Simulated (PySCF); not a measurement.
# C₅H₈N₂OS: a tour of settings, part 2 of 2

PySCF 2.14.0. Atoms count from 0. Earlier steps stand in the parts before.

## Step 4: Spin-spin couplings: HSE06/6-311G**

The job: settings as JSON, then the geometry in Å.

```
{"job": {"kind": "j", "xc": "HSE06", "basis": "6-311G**", "scf": {"guess": "atom", "conv": 1e-11}}, "charge": 0, "multiplicity": 1}
C     -1.533463     0.592870    -0.541332
C     -0.740131    -0.572258     0.042070
C     -1.613973    -1.491447     0.884064
O      0.295132    -0.083866     0.907690
C      1.382840     0.404355     0.329974
C      2.481047     0.929790     1.074171
N      3.456256     1.337770     0.308576
S      3.057436     1.095414    -1.247290
N      1.588219     0.447466    -0.970184
H     -1.989807     1.170308     0.259647
H     -2.313086     0.216656    -1.197289
H     -0.875540     1.240343    -1.115476
H     -0.263619    -1.133100    -0.773120
H     -1.016056    -2.290636     1.314369
H     -2.394291    -1.925454     0.265682
H     -2.071496    -0.926694     1.692386
H      2.543535     1.000511     2.142710
```

Method: HSE06/6-311G** indirect spin-spin coupling, non-relativistic, gas phase.

Log:

```text
final grid: 143960 points
cycle   1  E = -777.3080389190  dE =  3.130e+00  |g| = 1.466e+00  |ddm| = 3.733e+00
cycle   2  E = -776.7395677594  dE =  5.685e-01  |g| = 2.083e+00  |ddm| = 2.898e+00
cycle   3  E = -777.7926513099  dE = -1.053e+00  |g| = 3.429e-01  |ddm| = 2.158e+00
cycle   4  E = -777.8059814362  dE = -1.333e-02  |g| = 2.661e-01  |ddm| = 5.511e-01
cycle   5  E = -777.8219942545  dE = -1.601e-02  |g| = 7.652e-02  |ddm| = 2.359e-01
cycle   6  E = -777.8231050579  dE = -1.111e-03  |g| = 2.433e-02  |ddm| = 6.921e-02
cycle   7  E = -777.8232175888  dE = -1.125e-04  |g| = 1.055e-02  |ddm| = 2.363e-02
cycle   8  E = -777.8232423614  dE = -2.477e-05  |g| = 1.972e-03  |ddm| = 8.417e-03
cycle   9  E = -777.8232431142  dE = -7.528e-07  |g| = 6.661e-04  |ddm| = 1.908e-03
cycle  10  E = -777.8232432096  dE = -9.546e-08  |g| = 1.686e-04  |ddm| = 5.959e-04
cycle  11  E = -777.8232432148  dE = -5.167e-09  |g| = 7.007e-05  |ddm| = 1.706e-04
cycle  12  E = -777.8232432157  dE = -9.104e-10  |g| = 2.323e-05  |ddm| = 6.447e-05
cycle  13  E = -777.8232432158  dE = -7.685e-11  |g| = 1.391e-05  |ddm| = 2.740e-05
cycle  14  E = -777.8232432158  dE = -4.343e-11  |g| = 4.743e-06  |ddm| = 1.336e-05
cycle  15  E = -777.8232432158  dE = -2.501e-12  |g| = 1.338e-06  |ddm| = 3.946e-06
converged SCF energy = -777.8232432158

Indirect spin-spin couplings (Hz)
  i      j    bonds     total        FC       PSO       DSO        SD
  0 C    9 H    1    114.809   112.920     1.094     0.795         -
  0 C   10 H    1    113.435   111.505     1.175     0.754         -
  0 C   11 H    1    116.643   114.862     0.962     0.819         -
  0 C   12 H    2     -0.996    -0.918    -0.037    -0.041         -
  0 C   13 H    3      8.177     8.295     0.321    -0.439         -
  0 C   14 H    3      0.896     0.920    -0.040     0.016         -
  0 C   15 H    3      3.193     3.225    -0.072     0.040         -
  1 C    9 H    2     -6.270    -6.208    -0.078     0.017         -
  1 C   10 H    2      0.244     0.198     0.025     0.021         -
  1 C   11 H    2     -5.749    -5.666    -0.138     0.055         -
  1 C   12 H    1    133.975   132.961    -0.297     1.311         -
  1 C   13 H    2     -5.752    -5.662    -0.075    -0.015         -
  1 C   14 H    2      0.474     0.428     0.041     0.006         -
  1 C   15 H    2     -6.756    -6.688    -0.066    -0.002         -
  1 C   16 H    4     -0.255    -0.205     0.220    -0.269         -
  2 C    9 H    3      3.328     3.351    -0.054     0.032         -
  2 C   10 H    3      0.918     0.935    -0.025     0.009         -
  2 C   11 H    3      8.521     8.628     0.317    -0.424         -
  2 C   12 H    2     -1.498    -1.372    -0.036    -0.089         -
  2 C   13 H    1    115.075   113.249     1.093     0.734         -
  2 C   14 H    1    114.127   112.236     1.173     0.718         -
  2 C   15 H    1    115.272   113.437     1.078     0.757         -
  3 O    9 H    3     -1.052    -0.982     0.006    -0.076         -
  3 O   10 H    3     -5.524    -5.692    -0.052     0.220         -
  3 O   11 H    3     -0.885    -0.823    -0.014    -0.048         -
  3 O   12 H    2     -1.287    -0.841    -0.437    -0.009         -
  3 O   13 H    3     -1.805    -1.731     0.035    -0.109         -
  3 O   14 H    3    -12.256   -12.344    -0.121     0.209         -
  3 O   15 H    3     -1.461    -1.347    -0.011    -0.103         -
  3 O   16 H    3      1.155     1.142     0.062    -0.049         -
  4 C   10 H    4     -0.309    -0.234     0.178    -0.252         -
  4 C   12 H    3      2.713     2.874    -0.456     0.295         -
  4 C   13 H    4     -0.191    -0.174     0.101    -0.118         -
  4 C   14 H    4      1.464     1.515     0.247    -0.298         -
  4 C   15 H    4     -0.267    -0.241     0.212    -0.238         -
  4 C   16 H    2     11.556    12.119    -0.471    -0.092         -
  5 C   10 H    5      0.408     0.448     0.221    -0.261         -
  5 C   12 H    4     -0.407    -0.372     0.181    -0.216         -
  5 C   14 H    5      0.427     0.455     0.200    -0.228         -
  5 C   16 H    1    176.165   175.122    -0.102     1.144         -
  6 N   16 H    2    -13.653   -14.723     0.943     0.128         -
  7 S   16 H    3      6.243     6.197     0.220    -0.174         -
  8 N   11 H    5     -0.209    -0.129     0.190    -0.271         -
  8 N   12 H    4      0.161     0.174     0.261    -0.274         -
  8 N   15 H    5     -0.421    -0.466    -0.037     0.083         -
  8 N   16 H    3     -0.486    -0.663    -0.045     0.222         -
  9 H   10 H    2    -12.743   -12.609     2.275    -2.408         -
  9 H   11 H    2    -11.844   -11.757     2.090    -2.178         -
  9 H   12 H    3      9.518     9.937     2.165    -2.584         -
  9 H   13 H    4     -0.520    -0.284     1.282    -1.518         -
  9 H   14 H    4     -0.292    -0.190     0.421    -0.523         -
 10 H   11 H    2    -13.605   -13.496     2.172    -2.282         -
 10 H   12 H    3      1.837     1.801     0.093    -0.058         -
 10 H   14 H    4      0.626     0.441    -1.029     1.213         -
 10 H   15 H    4     -0.324    -0.218     0.413    -0.519         -
 10 H   16 H    6     -0.175    -0.005     0.884    -1.054         -
 11 H   12 H    3      3.467     3.424    -0.123     0.165         -
 11 H   13 H    4      2.669     2.923     1.508    -1.762         -
 11 H   15 H    4     -0.465    -0.240     1.227    -1.452         -
 12 H   13 H    3      3.418     3.424     0.107    -0.113         -
 12 H   14 H    3      2.088     2.085     0.136    -0.134         -
 12 H   15 H    3     10.593    11.032     2.194    -2.633         -
 13 H   14 H    2    -13.088   -12.910     2.372    -2.549         -
 13 H   15 H    2    -12.120   -11.984     2.253    -2.390         -
 14 H   15 H    2    -12.784   -12.620     2.339    -2.503         -
 14 H   16 H    6     -0.157    -0.026     0.729    -0.860         -
```

It took 74 s on 1 thread of Arm Neoverse V2, shared host; peak memory 1.3 GiB.

This basis has no tight s functions, so the Fermi-contact terms are rough.

This run: J(C5,H16) 176.2 Hz, J(C1,H12) 134.0 Hz, J(C0,H9) 114.9 Hz (means over like pairs).

## Step 5: Shielding tensors: HSE06/MINI

Same as in step 4 but for these lines:

```diff
@@ -1,2 +1,2 @@
-{"job": {"kind": "j", "xc": "HSE06", "basis": "6-311G**", "scf": {"guess": "atom", "conv": 1e-11}}, "charge": 0, "multiplicity": 1}
+{"job": {"kind": "nmr", "xc": "HSE06", "basis": "MINI", "pop": false, "scf": {"max_cycle": 8}}, "charge": 0, "multiplicity": 1}
 C     -1.533463     0.592870    -0.541332
```

Method: GIAO HSE06/MINI NMR shielding, non-relativistic, gas phase.

Log:

```text
final grid: 143960 points
cycle   1  E = -772.6427125730  dE =  1.885e+00  |g| = 5.165e-01  |ddm| = 6.680e+00
cycle   2  E = -772.6195441603  dE =  2.317e-02  |g| = 6.105e-01  |ddm| = 1.814e+00
cycle   3  E = -772.7327143830  dE = -1.132e-01  |g| = 1.001e-01  |ddm| = 9.918e-01
cycle   4  E = -772.7344732626  dE = -1.759e-03  |g| = 6.395e-02  |ddm| = 2.307e-01
cycle   5  E = -772.7356156644  dE = -1.142e-03  |g| = 1.799e-02  |ddm| = 1.155e-01
cycle   6  E = -772.7357320598  dE = -1.164e-04  |g| = 2.014e-03  |ddm| = 3.651e-02
cycle   7  E = -772.7357334153  dE = -1.355e-06  |g| = 7.787e-04  |ddm| = 5.162e-03
cycle   8  E = -772.7357336097  dE = -1.944e-07  |g| = 2.849e-04  |ddm| = 1.825e-03
SCF not converged, last energy = -772.7357336097
```

Wall time 6.3 s (1 thread of Arm Neoverse V2, shared host); peak memory 0.66 GiB.

**What went wrong.** The cap of 8 cycles ended the SCF at a gradient of 2.8e-04. The remedy is to raise the cap. Numbers printed on the way are no properties of the molecule.

## Step 6: Ultraviolet spectrum: KT2/6-311G**

Same as in step 5 but for these lines:

```diff
@@ -1,2 +1,2 @@
-{"job": {"kind": "nmr", "xc": "HSE06", "basis": "MINI", "pop": false, "scf": {"max_cycle": 8}}, "charge": 0, "multiplicity": 1}
+{"job": {"kind": "uv", "xc": "KT2", "basis": "6-311G**", "nstates": 6, "ntriplets": 0, "tda": false}, "charge": 0, "multiplicity": 1}
 C     -1.533463     0.592870    -0.541332
```

With the program's defaults for keys left out, this is: TDDFT KT2/6-311G**, vertical, gas phase, core orbitals frozen in the response.

Log:

```text
coarse grid: 15224 points
cycle   1  E = -787.7690184400  dE =  1.412e+00  |g| = 7.897e-01  |ddm| = 3.575e+00
cycle   2  E = -787.4158469746  dE =  3.532e-01  |g| = 1.495e+00  |ddm| = 1.766e+00
cycle   3  E = -787.8625417103  dE = -4.467e-01  |g| = 3.947e-01  |ddm| = 1.422e+00
cycle   4  E = -787.8957235513  dE = -3.318e-02  |g| = 1.394e-01  |ddm| = 4.153e-01
cycle   5  E = -787.8987634425  dE = -3.040e-03  |g| = 7.691e-02  |ddm| = 1.564e-01
cycle   6  E = -787.9000136038  dE = -1.250e-03  |g| = 2.672e-02  |ddm| = 7.566e-02
cycle   7  E = -787.9001491957  dE = -1.356e-04  |g| = 1.120e-02  |ddm| = 2.658e-02
cycle   8  E = -787.9001786020  dE = -2.941e-05  |g| = 3.258e-03  |ddm| = 1.137e-02
cycle   9  E = -787.9001811875  dE = -2.585e-06  |g| = 9.582e-04  |ddm| = 3.730e-03
final grid: 143960 points
cycle  10  E = -787.8590863549  dE = -4.324e-04  |g| = 3.053e-02  |ddm| = 5.239e-02
cycle  11  E = -787.8583308049  dE =  7.556e-04  |g| = 5.880e-02  |ddm| = 7.853e-02
cycle  12  E = -787.8592288616  dE = -8.981e-04  |g| = 1.359e-02  |ddm| = 6.816e-02
cycle  13  E = -787.8592770317  dE = -4.817e-05  |g| = 5.208e-03  |ddm| = 1.546e-02
cycle  14  E = -787.8592820332  dE = -5.001e-06  |g| = 1.863e-03  |ddm| = 4.602e-03
cycle  15  E = -787.8592827447  dE = -7.116e-07  |g| = 6.535e-04  |ddm| = 1.612e-03
cycle  16  E = -787.8592828388  dE = -9.408e-08  |g| = 1.804e-04  |ddm| = 5.983e-04
cycle  17  E = -787.8592828469  dE = -8.094e-09  |g| = 5.630e-05  |ddm| = 2.163e-04
cycle  18  E = -787.8592828476  dE = -6.603e-10  |g| = 1.530e-05  |ddm| = 5.137e-05
converged SCF energy = -787.8592828476

Static polarisability (au): isotropic 87.619, principal 60.209 85.836 116.811

Singlet excitations
state   eV       nm        f      main configurations
  1   4.7645    260.2   0.09169   H->L 0.91
  2   5.1224    242.0   0.00219   H-1->L 0.76, H->L+1 0.22
  3   5.1922    238.8   0.00069   H->L+1 0.77, H-1->L 0.22
  4   6.1178    202.7   0.00310   H-3->L 0.93
  5   6.1531    201.5   0.00283   H-1->L+1 0.90
  6   6.3317    195.8   0.03262   H-5->L 0.44, H-2->L 0.39
```

Wall time 51 s (1 thread of Arm Neoverse V2, shared host); peak memory 0.88 GiB.

This run: HOMO -5.91 eV, LUMO -1.95 eV; lowest singlet 4.76 eV.

## Step 7: Side by side: electronic excitations

Excitations and ground-state properties, with basis size and wall time:

```
          run  lowest singlet (eV)  brightest (eV)      f  gap (eV)  α (Å³)  μ (D)  functions  time
PBE/def2-SVPD                 4.62            4.62  0.090      3.80   14.40   2.30        254  75 s
 KT2/6-311G**                 4.76            4.76  0.092      3.95   12.98   2.13        218  51 s
```

## Step 8: Run by run: spin-spin couplings

Couplings (Hz), each a mean over the pairs like the one named, with basis size and wall time:

```
           run  C5–H16  C1–H12  C0–H9  H9–H10  N6–H16  C1–H9  C0–H12  functions   time
     PBE0/MINI   106.8    81.2   72.6    -9.0    -7.0   -3.2    -2.6         57  7.8 s
HSE06/6-311G**   176.2   134.0  114.9   -12.7   -13.7   -4.0    -1.2        218   74 s
```

## Step 9: What came out

This closing draws on all 2 parts.

| quantity | value |
| --- | --- |
| lowest singlet (PBE/def2-SVPD) | 4.62 eV (268 nm), f = 0.090 |
| lowest triplet | 3.42 eV |
| surface potential, least and greatest | -1.31 V and 0.97 V |
| largest coupling of the table (PBE0/MINI) | 1J(C,H) C5–H16, 106.8 Hz |
| range of the lowest singlet | 4.62 to 4.76 eV |
| range of J(C5,H16), mean over like pairs | 106.8 to 176.2 Hz |
| property runs in this session | 5, of which 1 failed and 1 gave unsound results |

In words: Single values in the summary come from the first run of each kind that ended normally (PBE/def2-SVPD; PBE0/MINI), which need not be the best level. A minimal basis gives no usable values, so read them as a test of settings alone. The first singlet state (HOMO→LUMO 0.90) lies at 4.62 eV and is bright. The lowest triplet lies 1.20 eV below the lowest singlet (triplets in Tamm-Dancoff, singlets in full TDDFT). By nearest atom (PBE/def2-SVPD), the HOMO sits on S7 33 %; O3 24 % and the LUMO on N6 28 %; S7 23 %. In the run at PBE0/MINI, the largest coupling of the table is C5–H16, 106.8 Hz, of which the Fermi-contact term gives 105.2 Hz. Couplings across rotatable bonds belong to this one conformer; where others are populated, the observed values are averages. The lowest singlet runs from 4.62 eV (PBE/def2-SVPD) to 4.76 eV (KT2/6-311G**), while the orbital gap spans 3.80 to 3.95 eV. The lowest state need not be the same one in every run. The runs solved for a few states only, so the brightest column depends on that window. The coupling C5–H16, as a mean over pairs of its kind, runs from 106.8 Hz (PBE0/MINI) to 176.2 Hz (HSE06/6-311G**). Couplings from bases without tight functions are rough.
